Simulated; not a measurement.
# Rb3Sb2: from a guess to a relaxed structure

The task: take a trial cell of Rb3Sb2 to zero force and stress.

Computed with an electronic-structure code (DFT PBE, scalar-relativistic, plane waves, PAW, unless a step's input says otherwise).

2 further runs of the same task are left out: 1 that didn't finish, 1 set aside as unsound or not needed.

## (1) The starting structure

Symmetry: P6/mmm, No. 191, hexagonal system. Conventional cell: a = 6.830 Å, b = 6.830 Å, c = 4.784 Å, α = 90.00°, β = 90.00°, γ = 120.00°. Rb (site symmetry mmm) is surrounded by 4 Sb at 3.10 Å and 4 Rb at 3.42 Å. Sb (site symmetry -6m2) is surrounded by 6 Rb at 3.10 Å.

As a file:

```
CELL_PARAMETERS angstrom
6.83019 0.00000 0.00000
-3.41509 5.91512 0.00000
0.00000 0.00000 4.78378
ATOMIC_POSITIONS crystal
Rb 0.50000 0.00000 0.00000
Rb 0.00000 0.50000 0.00000
Rb 0.50000 0.50000 0.00000
Sb 0.33333 0.66667 0.50000
Sb 0.66667 0.33333 0.50000
```

The cell is invented: random cell by space group and Wyckoff sites (P6/mmm, No. 191). Its size is a rough estimate.

## (2) A first look at the guess

Input file input.yaml:

```yaml
crystal:
  lattice:
    - [6.83018863, 0.0, 0.0]
    - [-3.41509432, 5.91511687, 0.0]
    - [0.0, 0.0, 4.78378425]
  atoms:
    - { symbol: Rb, position: [0.5, 0.0, 0.0] }
    - { symbol: Rb, position: [0.0, 0.5, 0.0] }
    - { symbol: Rb, position: [0.5, 0.5, 0.0] }
    - { symbol: Sb, position: [0.33333333, 0.66666667, 0.5] }
    - { symbol: Sb, position: [0.66666667, 0.33333333, 0.5] }
basis:
  ecutwfc: 420
kpoints:
  mp_grid: { grid: [3, 3, 4] }
hamiltonian:
  xc: pbe
scf:
  occupations: { method: gaussian, width: 0.1 }
  lower_state_search: "off"
output:
  forces: true
  stress: true
  eigenvalues: true
```

On the command line:

```console
dft run input.yaml --threads 1 --pin off --max-ram 2048MiB --backend cpu --events-out ev --progress --plain --runs-dir out
```

The program printed, cut to the lines that bear on the results:

```text
[...]
SCF converged after 8 iterations
Free energy (F): -22766.874339 eV
[...]
E sigma→0 (E₀):  -22766.851486 eV
Entropy (-TS):   -0.045706 eV (-9.141 meV/atom)
Fermi energy:    6.275429 eV
[...]
--- Forces (eV/Å), atoms counted from 1 ---
  atom   1  Rb     0.00000000     0.00000000     0.00000000
  atom   2  Rb     0.00000000     0.00000000     0.00000000
  atom   3  Rb     0.00000000     0.00000000     0.00000000
  atom   4  Sb     0.00000000     0.00000000     0.00000000
  atom   5  Sb     0.00000000    -0.00000000     0.00000000
[...]
--- Stress (GPa, compression-positive) ---
        9.003348       0.000000       0.000000
        0.000000       9.003348       0.000000
        0.000000       0.000000      20.990890
  P = ⅓ Tr σ = 12.9992 GPa (129.992 kbar)
--- Band table (eV; the first three rows and the last of 9) ---
[...]
```

Run time: 2.1 s. Hardware: 1 thread of Intel Xeon 6975P-C (Granite Rapids), shared host; peak memory 0.43 GiB.

Read-out: pressure 13.0 GPa, largest force 0.00 eV/Å, gap on this mesh none (metal). A guess like this is first relaxed loosely on the coarse mesh.

## (3) A loose first relaxation

input.yaml, as its differences from that of step 2:

```diff
@@ -24 +24,6 @@
   eigenvalues: true
+relax:
+  adjacent_minimum: "off"
+  f_tol: 0.04
+  max_steps: 70
+  cell: { stress_tol: 0.4 }
```

On the command line:

```console
dft run input.yaml --threads 1 --pin off --max-ram 2048MiB --backend cpu --events-out ev --progress --plain --runs-dir out
```

The program printed:

```text
Warning: RAYON_NUM_THREADS=1 ignored (pool sized by the plan → 1); use --threads N
Engine: dft, x86_64-unknown-linux-gnu
Pseudopotentials: kind: paw
Pseudopotential: Rb, paw, valence charge 9, recommended cutoff 420 eV (normal), Rb.paw
Pseudopotential: Sb, paw, valence charge 15, recommended cutoff 420 eV (normal), Sb.paw
Functional definition: PBE
  parameter kappa = 0.804
  parameter beta = 0.06672455060314922
  exchange = pbe_x(kappa = kappa, mu = beta*pi^2/3)
  correlation = pbe_c(beta = beta)
Crystal: 5 atoms, lattice volume = 193.271 Å³
Basis set: ecut = 420 eV, 3759 PW (Γ), exchange–correlation on 96×96×64 points (8 copies of the dense FFT grid, shifted against one another)
Bands: 35, of which v1, the nominal top of the filled ones, is band 29 counted from 1 (28 counted from 0)
Symmetry: 24 space group operations
Space group: P6/mmm (ITA 191), of the structure as read, at distance tolerance 5.8e-5 Å
k-points: 9 of 36
Non-local potential: Rb, projectors of the file, l = 0: 3, l = 1: 2, l = 2: 2
Non-local potential: Sb, projectors of the file, l = 0: 2, l = 1: 2, l = 2: 2, l = 3: 2
PAW form: soft (Blöchl's): semilocal exchange-correlation on the pseudo side does not see the compensation charge
PAW one-centre angular grid: Rb, 110 points (default); XC on 64 Gauss nodes
PAW one-centre angular grid: Sb, 590 points (default); XC on 64 Gauss nodes
Initial density: superposition of atomic densities (neutral atoms: chi_scale 0, normalization atom), corrected by the library's trained network
Initial wavefunctions: pseudopotential atomic-orbital guess
Functional: x = pbe(κ = 0.804, μ = 0.2195149727645171), c = pbe(β = 0.06672455060314922)
SCF iter   1: F=—  HF=-22766.895884 eV  |F-HF|=—  |Δ(HF+E_count)|=         —  Δρ=4.62e-3  dr2=9.00e-2  ethr=1.77e-3  ⟨swp⟩=8.9  Hψ=1527  notcnv=0
preconditioner: auto → LDOS  [metal: Δε(μ)=0.072 eV  Ē_g=10.778 eV  σ=0.100 eV  W_gap=0.39  n_scr=32 (ndim 8)  ℏωp=14.9 eV  f_vac=0.213  D(μ)=7.37/eV (n_scr^D=58)  β→1.0]
SCF iter   2: F=—  HF=-22766.873384 eV  |F-HF|=—  |Δ(HF+E_count)|=   2.25e-2  Δρ=2.37e-3  dr2=9.59e-3  ethr=1.58e-4  ⟨swp⟩=2.2  Hψ=509  notcnv=0  defer=9
SCF iter   3: F=—  HF=-22766.874379 eV  |F-HF|=—  |Δ(HF+E_count)|=   9.95e-4  Δρ=5.54e-4  dr2=1.72e-3  ethr=1.68e-5  ⟨swp⟩=2.4  Hψ=520  notcnv=0  defer=9
SCF iter   4: F=—  HF=-22766.874386 eV  |F-HF|=—  |Δ(HF+E_count)|=   6.39e-6  Δρ=2.62e-4  dr2=2.29e-4  ethr=3.02e-6  ⟨swp⟩=2.8  Hψ=534  notcnv=0  defer=9
SCF iter   5: F=—  HF=-22766.874343 eV  |F-HF|=—  |Δ(HF+E_count)|=   4.27e-5  Δρ=9.73e-5  dr2=2.94e-5  ethr=4.02e-7  ⟨swp⟩=2.0  Hψ=563  notcnv=0  defer=9
SCF iter   6: F=—  HF=-22766.874341 eV  |F-HF|=—  |Δ(HF+E_count)|=   2.38e-6  Δρ=4.73e-5  dr2=8.43e-6  ethr=5.16e-8  ⟨swp⟩=3.0  Hψ=517  notcnv=0  defer=8
SCF iter   7: F=—  HF=-22766.874339 eV  |F-HF|=—  |Δ(HF+E_count)|=   1.53e-6  Δρ=1.95e-5  dr2=1.80e-6  ethr=1.48e-8  ⟨swp⟩=2.0  Hψ=370  notcnv=0  defer=8
SCF iter   8: F=-22766.874339 eV  HF=-22766.874339 eV  |F-HF|=1.79e-8  |Δ(HF+E_count)|=   2.95e-7  Δρ=3.35e-6  dr2=2.56e-8  ethr=1.75e-10  ⟨swp⟩=10.1  Hψ=1742  notcnv=0
SCF 1 converged in 8 iterations: F = -22766.874339 eV  dr2 = 2.56e-8
relax step   1: F+E_penalty+E_count = -22766.87433870 eV  Δ(F+E_penalty+E_count) = +0.000e0 eV  max|allowed force component| = 3.701e-17 eV/Å  Δτ_max = 0.0000 Å  P = +12.999 GPa  Ω = 193.271 Å³  (8 SCF iters, dr2 threshold 1.00e-7 eV, accepted)
Crystal: 5 atoms, lattice volume = 211.170 Å³
Basis set: ecut = 420 eV, 4139 PW (Γ), exchange–correlation on 96×96×64 points (8 copies of the dense FFT grid, shifted against one another)
Initial density: handed on by an earlier stage of this run
Initial wavefunctions: those handed on with the density
iter 1 solved again at ethr=9.18e-5 eV; its pass at ethr=3.10e-3 eV (dr2=5.23e-2 eV) is discarded
SCF iter   1: F=—  HF=-22768.344088 eV  |F-HF|=—  |Δ(HF+E_count)|=         —  Δρ=4.09e-3  dr2=5.25e-2  ethr=9.18e-5  ⟨swp⟩=1.0  Hψ=1851  notcnv=0
preconditioner: auto → LDOS  [insulator: Δε(μ)=0.170 eV  Ē_g=10.743 eV  σ=0.100 eV  W_gap=0.64  n_scr=32 (ndim 8)  ℏωp=14.2 eV  f_vac=0.228  D(μ)=7.33/eV (n_scr^D=58)  ε∞_Penn≈2.8  β→1.0]
SCF iter   2: F=—  HF=-22768.332589 eV  |F-HF|=—  |Δ(HF+E_count)|=   1.15e-2  Δρ=2.20e-3  dr2=1.32e-2  ethr=9.18e-5  ⟨swp⟩=2.4  Hψ=512  notcnv=0
SCF iter   3: F=—  HF=-22768.330657 eV  |F-HF|=—  |Δ(HF+E_count)|=   1.93e-3  Δρ=4.48e-4  dr2=1.40e-3  ethr=2.31e-5  ⟨swp⟩=2.0  Hψ=406  notcnv=0
SCF iter   4: F=—  HF=-22768.330590 eV  |F-HF|=—  |Δ(HF+E_count)|=   6.71e-5  Δρ=2.85e-4  dr2=3.32e-4  ethr=2.46e-6  ⟨swp⟩=2.7  Hψ=573  notcnv=0
SCF iter   5: F=—  HF=-22768.330502 eV  |F-HF|=—  |Δ(HF+E_count)|=   8.86e-5  Δρ=1.34e-4  dr2=4.04e-5  ethr=5.83e-7  ⟨swp⟩=2.0  Hψ=574  notcnv=0
SCF iter   6: F=—  HF=-22768.330501 eV  |F-HF|=—  |Δ(HF+E_count)|=   7.41e-7  Δρ=2.72e-5  dr2=2.78e-6  ethr=7.08e-8  ⟨swp⟩=2.0  Hψ=574  notcnv=0
SCF iter   7: F=-22768.330503 eV  HF=-22768.330503 eV  |F-HF|=1.47e-7  |Δ(HF+E_count)|=   2.22e-6  Δρ=5.34e-6  dr2=1.79e-7  ethr=8.77e-10  ⟨swp⟩=8.9  Hψ=1588  notcnv=0
SCF 2 converged in 7 iterations: F = -22768.330503 eV  dr2 = 1.79e-7
relax step   2: F+E_penalty+E_count = -22768.33050325 eV  Δ(F+E_penalty+E_count) = -1.456e0 eV  max|allowed force component| = 2.914e-17 eV/Å  Δτ_max = 0.0000 Å  P = +8.935 GPa  Ω = 211.170 Å³  energy of the carried Pulay correction = -1.031e-3 eV  (7 SCF iters, dr2 threshold 5.00e-7 eV, accepted)
Crystal: 5 atoms, lattice volume = 229.293 Å³
Basis set: ecut = 420 eV, 4475 PW (Γ), exchange–correlation on 96×96×64 points (8 copies of the dense FFT grid, shifted against one another)
iter 1 solved again at ethr=1.41e-5 eV; its pass at ethr=3.10e-3 eV (dr2=8.05e-3 eV) is discarded
SCF iter   1: F=—  HF=-22769.337246 eV  |F-HF|=—  |Δ(HF+E_count)|=         —  Δρ=1.69e-3  dr2=8.37e-3  ethr=1.41e-5  ⟨swp⟩=3.0  Hψ=2003  notcnv=0
preconditioner: auto → LDOS  [metal: Δε(μ)=0.120 eV  Ē_g=10.653 eV  σ=0.100 eV  W_gap=0.47  n_scr=44 (ndim 8)  ℏωp=13.7 eV  f_vac=0.239  D(μ)=6.14/eV (n_scr^D=44)  β→1.0]
SCF iter   2: F=—  HF=-22769.335711 eV  |F-HF|=—  |Δ(HF+E_count)|=   1.54e-3  Δρ=5.94e-4  dr2=1.84e-3  ethr=1.41e-5  ⟨swp⟩=2.0  Hψ=594  notcnv=0
SCF iter   3: F=—  HF=-22769.335517 eV  |F-HF|=—  |Δ(HF+E_count)|=   1.93e-4  Δρ=2.74e-4  dr2=3.33e-4  ethr=3.22e-6  ⟨swp⟩=2.0  Hψ=574  notcnv=0
SCF iter   4: F=—  HF=-22769.335589 eV  |F-HF|=—  |Δ(HF+E_count)|=   7.14e-5  Δρ=1.73e-4  dr2=1.17e-4  ethr=5.84e-7  ⟨swp⟩=2.0  Hψ=574  notcnv=0
SCF iter   5: F=—  HF=-22769.335583 eV  |F-HF|=—  |Δ(HF+E_count)|=   6.10e-6  Δρ=3.80e-5  dr2=1.06e-5  ethr=2.05e-7  ⟨swp⟩=3.0  Hψ=542  notcnv=0
SCF iter   6: F=-22769.335583 eV  HF=-22769.335583 eV  |F-HF|=9.42e-9  |Δ(HF+E_count)|=   5.24e-7  Δρ=6.71e-6  dr2=2.00e-7  ethr=8.77e-10  ⟨swp⟩=7.2  Hψ=1741  notcnv=0
SCF 3 converged in 6 iterations: F = -22769.335583 eV  dr2 = 2.00e-7
relax step   3: F+E_penalty+E_count = -22769.33558310 eV  Δ(F+E_penalty+E_count) = -1.005e0 eV  max|allowed force component| = 4.071e-17 eV/Å  Δτ_max = 0.0000 Å  P = +5.747 GPa  Ω = 229.293 Å³  energy of the carried Pulay correction = -1.984e-3 eV  (6 SCF iters, dr2 threshold 5.00e-7 eV, accepted)
[... from here on, the SCF cycles and remarks between the steps are left out ...]
relax step   4: F+E_penalty+E_count = -22769.98040990 eV  Δ(F+E_penalty+E_count) = -6.448e-1 eV  max|allowed force component| = 1.036e-16 eV/Å  Δτ_max = 0.0000 Å  P = +3.236 GPa  Ω = 249.128 Å³  energy of the carried Pulay correction = -2.939e-3 eV  (7 SCF iters, dr2 threshold 5.00e-7 eV, accepted)
relax step   5: F+E_penalty+E_count = -22770.33910523 eV  Δ(F+E_penalty+E_count) = -3.587e-1 eV  max|allowed force component| = 6.106e-17 eV/Å  Δτ_max = 0.0000 Å  P = +1.081 GPa  Ω = 275.097 Å³  energy of the carried Pulay correction = -4.075e-3 eV  (7 SCF iters, dr2 threshold 5.00e-7 eV, accepted)
relax step   6: F+E_penalty+E_count = -22770.41613484 eV  Δ(F+E_penalty+E_count) = -7.703e-2 eV  max|allowed force component| = 1.850e-17 eV/Å  Δτ_max = 0.0000 Å  P = +0.363 GPa  Ω = 297.598 Å³  energy of the carried Pulay correction = -4.998e-3 eV  (6 SCF iters, dr2 threshold 5.00e-7 eV, accepted)
relax step   7: F+E_penalty+E_count = -22770.42374689 eV  Δ(F+E_penalty+E_count) = -7.612e-3 eV  max|allowed force component| = 2.683e-17 eV/Å  Δτ_max = 0.0000 Å  P = +0.054 GPa  Ω = 302.269 Å³  energy of the carried Pulay correction = -5.172e-3 eV  (5 SCF iters, dr2 threshold 5.00e-7 eV, accepted)
relax step   8: F+E_penalty+E_count = -22770.53591290 eV  Δ(F+E_penalty+E_count) = -1.122e-1 eV  max|allowed force component| = 3.146e-17 eV/Å  Δτ_max = 0.0000 Å  P = +0.736 GPa  Ω = 302.269 Å³  stress off target by 1.11e0 GPa  SCF on the basis re-selected at this cell (its energy is not comparable with the rows above)  (6 SCF iters)
relax step   9: F+E_penalty+E_count = -22770.57900271 eV  Δ(F+E_penalty+E_count) = -4.309e-2 eV  max|allowed force component| = 3.053e-17 eV/Å  Δτ_max = 0.0000 Å  P = +0.294 GPa  Ω = 316.367 Å³  energy of the carried Pulay correction = -5.902e-4 eV  (6 SCF iters, dr2 threshold 5.00e-7 eV, accepted)
relax step  10: F+E_penalty+E_count = -22770.59222008 eV  Δ(F+E_penalty+E_count) = -1.322e-2 eV  max|allowed force component| = 1.573e-17 eV/Å  Δτ_max = 0.0000 Å  P = +0.031 GPa  Ω = 330.156 Å³  energy of the carried Pulay correction = -1.307e-3 eV  (7 SCF iters, accepted)
Basis set: ecut = 420 eV, 6481 PW (Γ), exchange–correlation on 120×120×80 points (8 copies of the dense FFT grid, shifted against one another)
iter 1 solved again at ethr=4.31e-7 eV; its pass at ethr=3.10e-3 eV (dr2=2.46e-4 eV) is discarded
SCF iter   1: F=—  HF=-22770.592959 eV  |F-HF|=—  |Δ(HF+E_count)|=         —  Δρ=3.11e-5  dr2=3.76e-7  ethr=4.31e-7  ⟨swp⟩=4.7  Hψ=2515  notcnv=0
preconditioner: auto → LDOS  [metal: Δε(μ)=0.044 eV  Ē_g=10.424 eV  σ=0.100 eV  W_gap=0.24  n_scr=44 (ndim 8)  ℏωp=11.4 eV  f_vac=0.297  D(μ)=7.09/eV (n_scr^D=44)  β→1.0]
SCF iter   2: F=—  HF=-22770.593039 eV  |F-HF|=—  |Δ(HF+E_count)|=   7.99e-5  Δρ=4.64e-6  dr2=3.68e-8  ethr=6.60e-10  ⟨swp⟩=2.4  Hψ=621  notcnv=0
SCF iter   3: F=—  HF=-22770.593039 eV  |F-HF|=—  |Δ(HF+E_count)|=   1.27e-8  Δρ=1.36e-6  dr2=6.24e-9  ethr=6.45e-11  ⟨swp⟩=2.0  Hψ=575  notcnv=0
SCF iter   4: F=-22770.593039 eV  HF=-22770.593039 eV  |F-HF|=2.84e-10  |Δ(HF+E_count)|=   2.39e-9  Δρ=2.80e-7  dr2=4.03e-10  ethr=5.61e-12  ⟨swp⟩=9.0  Hψ=1465  notcnv=0
SCF 11 converged in 4 iterations: F = -22770.593039 eV  dr2 = 4.03e-10
relax step  11: F+E_penalty+E_count = -22770.59303906 eV  Δ(F+E_penalty+E_count) = -8.190e-4 eV  max|allowed force component| = 2.776e-17 eV/Å  Δτ_max = 0.0000 Å  P = +0.025 GPa  Ω = 330.156 Å³  stress off target by 5.83e-2 GPa  SCF on the basis re-selected at this cell (its energy is not comparable with the rows above)  (4 SCF iters)
basis re-selected at this cell: Δ(F+E_penalty+E_count) = -8.190e-4 eV, ΔP = -0.006 GPa vs the last step (what re-selecting the basis moved, of the pressure what is left beyond the Pulay correction that the steps carried, after the strain that the cell walked since its last selection, with what the two solves' SCF thresholds leave and, on support functions, any second-order correction that the steps lacked; it is no measure of the basis error at this ecutwfc). The dense FFT grid was sized anew with the basis: this SCF ran on 60×60×40 points, the steps before it on 54×54×40, so part of this shift can come from that change (see relax.cell in the input reference). This SCF's stress stands 5.83e-2 GPa from its target on what of the cell is left free (relax.cell.stress_tol is 4.00e-1 GPa) and its largest allowed force component is 2.78e-17 eV/Å (relax.f_tol is 4.00e-2 eV/Å): within both
SCF converged after 4 iterations
Free energy (F): -22770.593039 eV
Harris-Foulkes:  -22770.593039 eV  (|F-HF|=2.84e-10)
Internal energy: -22770.557592 eV  (E = F + TS)
E sigma→0 (E₀):  -22770.575315 eV
Entropy (-TS):   -0.035448 eV (-7.090 meV/atom)
Fermi energy:    2.210334 eV
--- Per-component energies (eV) ---
  E_band       = -842.867292
  E_kinetic    = 989.352373
  E_local      = -7269.441262  (includes V_loc(G=0)·N_el)
  E_nonlocal   = 1243.909155
  E_hartree    = 2946.437699
  E_xc         = -665.938530
  E_vxc        = -599.492406  (∫ρ·V_xc dr)
  E_paw        = -17004.725991  (= ΣΔE_a)
  E_vpaw       = -1100.072118  (= ΣTr[D̂ρ^β])
  E_aug_tail   = -0.000006  (compensation charges beyond the density's cutoff)
  E_ewald      = -3010.151031
  E_smearing   = -0.035448  (= −TS)
  E_closure    = 0.000000  (closes the sum)
  Σ components = -22770.593039   (vs F -22770.593039, Δ=0.00e0)
--- Forces (eV/Å), atoms counted from 1 ---
  atom   1  Rb     0.00000000     0.00000000     0.00000000
  atom   2  Rb     0.00000000    -0.00000000     0.00000000
  atom   3  Rb     0.00000000     0.00000000     0.00000000
  atom   4  Sb     0.00000000     0.00000000    -0.00000000
  atom   5  Sb    -0.00000000     0.00000000     0.00000000
  max |Σ_I F_I| component: 4.63e-18 eV/Å
--- Stress (GPa, compression-positive) ---
        0.058276       0.000000       0.000000
        0.000000       0.058276      -0.000000
        0.000000      -0.000000      -0.040228
  P = ⅓ Tr σ = 0.0254 GPa (0.254 kbar)
--- Band table (eV; the first three rows and the last of 9) ---
  k-point 0: bands = ["-25.7875", "-25.7875", "-25.7868", "-25.7868", "-25.6267", "-25.6267", "-25.6265", "-25.6265", "-25.5681", "-25.5664", "-25.3136", "-25.2796", "-25.2796", "-9.7698", "-9.6432", "-9.6432", "-9.4143", "-9.3548", "-9.2626", "-9.2626", "-9.2391", "-9.2391", "-5.7381", "-5.2600", "1.1899", "1.1899", "1.6144", "2.1239", "2.4357", "2.4357", "3.2681", "4.5441", "5.9781", "5.9781", "6.4259"]
  k-point 1: bands = ["-25.7874", "-25.7874", "-25.7868", "-25.7868", "-25.6276", "-25.6276", "-25.6265", "-25.6265", "-25.5675", "-25.5664", "-25.3141", "-25.2786", "-25.2786", "-9.7544", "-9.6418", "-9.6418", "-9.4140", "-9.3964", "-9.2731", "-9.2731", "-9.2378", "-9.2378", "-5.6000", "-5.3385", "1.2415", "1.4105", "1.4105", "1.8513", "2.3139", "2.3139", "3.8710", "5.3518", "5.6632", "5.6632", "6.3395"]
  k-point 2: bands = ["-25.7873", "-25.7873", "-25.7868", "-25.7868", "-25.6286", "-25.6286", "-25.6265", "-25.6265", "-25.5668", "-25.5663", "-25.3146", "-25.2776", "-25.2776", "-9.7388", "-9.6405", "-9.6405", "-9.4363", "-9.4136", "-9.2836", "-9.2836", "-9.2366", "-9.2366", "-5.4566", "-5.4150", "0.6979", "1.6739", "1.6739", "2.1016", "2.2030", "2.2030", "4.3784", "5.2083", "5.2083", "5.4058", "6.3542"]
  k-point 8: bands = ["-25.7875", "-25.7871", "-25.7871", "-25.7866", "-25.6286", "-25.6276", "-25.6276", "-25.6265", "-25.5666", "-25.5666", "-25.2961", "-25.2961", "-25.2776", "-9.6018", "-9.5727", "-9.5727", "-9.4524", "-9.4524", "-9.3613", "-9.3613", "-9.2838", "-9.2808", "-5.4342", "-5.4342", "1.3556", "1.3563", "1.3563", "1.9371", "1.9371", "2.6716", "4.5678", "5.3381", "5.3381", "5.5358", "6.4011"]
--- Relaxed structure (9 steps of the walk, 9 accepted, 2 SCFs on fresh bases) ---
  F+E_penalty+E_count = -22770.59303906 eV   max|allowed force component| = 2.776e-17 eV/Å   (the final SCF, on the basis selected at the relaxed cell)
  cell:  # Å, volume = 330.1557 Å³
    - [8.107566246453269, 3.426629820025154e-9, 0.0]
    - [-4.053783126194183, 7.021358330580462, 0.0]
    - [0.0, 0.0, 5.799722519492371]
  atoms:
    - { symbol: Rb, position: [0.5, -5.169878828456423e-26, 0.0] }
    - { symbol: Rb, position: [0.0, 0.49999999999999994, 0.0] }
    - { symbol: Rb, position: [0.5, 0.49999999999999994, 0.0] }
    - { symbol: Sb, position: [0.33333333333333326, 0.6666666666666665, 0.5] }
    - { symbol: Sb, position: [0.6666666666666666, 0.33333333333333326, 0.5] }
```

Run time: 26 s. Hardware: 1 thread of Intel Xeon 6975P-C (Granite Rapids), shared host; peak memory 0.55 GiB.

Relaxation path:

```csv
step,E - E(step 1) (eV/cell),largest force component (eV/Å),pressure (GPa),volume (Å³)
1,0.0000,0.0000,13.00,193.27
2,-1.4562,0.0000,8.93,211.17
3,-2.4612,0.0000,5.75,229.29
4,-3.1061,0.0000,3.24,249.13
5,-3.4648,0.0000,1.08,275.10
6,-3.5418,0.0000,0.36,297.60
7,-3.5494,0.0000,0.05,302.27
8,-3.6616,0.0000,0.74,302.27
9,-3.7047,0.0000,0.29,316.37
10,-3.7179,0.0000,0.03,330.16
11,-3.7187,0.0000,0.03,330.16
```

Step 1 is the start. Steps 8, 11 each repeat the geometry before them on a plane-wave basis chosen anew, so the energy can jump there without any move.

|  | before | after | change |
| --- | --- | --- | --- |
| a (Å) | 6.830 | 8.108 | +18.7 % |
| b (Å) | 6.830 | 8.108 | +18.7 % |
| c (Å) | 4.784 | 5.800 | +21.2 % |
| volume (Å³/atom) | 38.65 | 66.03 | +70.8 % |
| shortest distance (Å) | 3.100 | 3.727 | +20.2 % |
| space group (0.01 Å) | P6/mmm | P6/mmm | same |

The run keeps the 24 symmetry operations of the start, so it could not have lowered the symmetry.

[end of part 1 of 2]
